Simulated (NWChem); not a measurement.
# aniline (C$_{6}$H$_{7}$N); SMILES Nc1ccccc1

```xyz
14

N     -0.0559     2.3254     0.0000
C     -0.0067     0.9451     0.0000
C     -0.0058     0.2224     1.2062
C     -0.0051    -1.1687     1.2001
C     -0.0047    -1.8795     0.0000
C     -0.0051    -1.1687    -1.2001
C     -0.0058     0.2224    -1.2062
H      0.2543     2.7874    -0.8444
H      0.2543     2.7874     0.8444
H     -0.0098     0.7649     2.1560
H     -0.0033    -1.7050     2.1528
H     -0.0032    -2.9714     0.0000
H     -0.0033    -1.7050    -2.1528
H     -0.0098     0.7649    -2.1560
```
Atoms are numbered in this order, from 1.

Program: NWChem. Pople sets run with spherical d functions. Structure relaxed at the PBE0/def2-SVP level. Level: M05-2X/6-31G* with SMD (1 M gas to 1 M solution), gas-phase geometry.

```tsv
solvent	dielectric constant	solvation free energy (kcal/mol)	cavity-dispersion-structure term (kcal/mol)	dipole in solution (D)
water	78.4	-6.3	3.1	2.40
n-hexane	1.88	-6.8	-2.7	2.03
1-propanol	20.5	-9.2	-0.3	2.37
ethyl acetate	5.99	-9.0	[?]	[?]
```

**Question.** What belongs in the gaps?

**Answer.** 
- ethyl acetate, cavity-dispersion-structure term (kcal/mol): -1.3
- ethyl acetate, dipole in solution (D): 2.27
